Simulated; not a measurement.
# HfTe3: the cost of one run

Computed with an electronic-structure code (DFT PBE, scalar-relativistic, plane waves, PAW, unless a step's input says otherwise).

**1. The structure to begin with**

Symmetry: P4mm, No. 99, tetragonal system. The conventional cell has a = 4.623 Å, b = 4.623 Å, c = 6.239 Å, α = 90.00°, β = 90.00°, γ = 90.00°. Around Hf (site symmetry 4mm) lie 6 Te at 2.47 to 3.24 Å. Around Te (site symmetry 2mm) lie 2 Hf at 2.47 Å. Te (site symmetry 4mm) is surrounded by 2 Hf at 3.00 to 3.24 Å and 4 Te at 3.31 Å.

Structure file:

```
CELL_PARAMETERS angstrom
4.62264 0.00000 0.00000
0.00000 4.62264 0.00000
0.00000 0.00000 6.23857
ATOMIC_POSITIONS crystal
Hf 0.00000 0.00000 0.71524
Te 0.50000 0.00000 0.85366
Te 0.00000 0.50000 0.85366
Te 0.00000 0.00000 0.23406
```

A structure generator made this guess: random cell by space group and Wyckoff sites (P4mm, No. 99). Lengths come from tabulated atomic sizes and are only a guess.

**2. Probe: one point on a coarse mesh**

input.yaml

```yaml
crystal:
  lattice:
    - [4.6226382, 0.0, 0.0]
    - [0.0, 4.6226382, 0.0]
    - [0.0, 0.0, 6.23856861]
  atoms:
    - { symbol: Hf, position: [0.0, 0.0, 0.71524155] }
    - { symbol: Te, position: [0.5, 0.0, 0.85365659] }
    - { symbol: Te, position: [0.0, 0.5, 0.85365659] }
    - { symbol: Te, position: [0.0, 0.0, 0.23406434] }
basis:
  ecutwfc: 420
kpoints:
  mp_grid: { grid: [4, 4, 4] }
hamiltonian:
  xc: pbe
scf:
  occupations: { method: gaussian, width: 0.1 }
  lower_state_search: "off"
output:
  forces: true
  stress: true
  eigenvalues: true
```

Command:

```console
$ dft run input.yaml --threads 1 --pin off --max-ram 2560MiB --backend cpu --events-out ev --progress --plain --runs-dir out
```

What time and memory should one allow on 1 thread of Intel Xeon 6975P-C (Granite Rapids), shared host?

About 4.6 s, with a peak of 0.44 GiB.
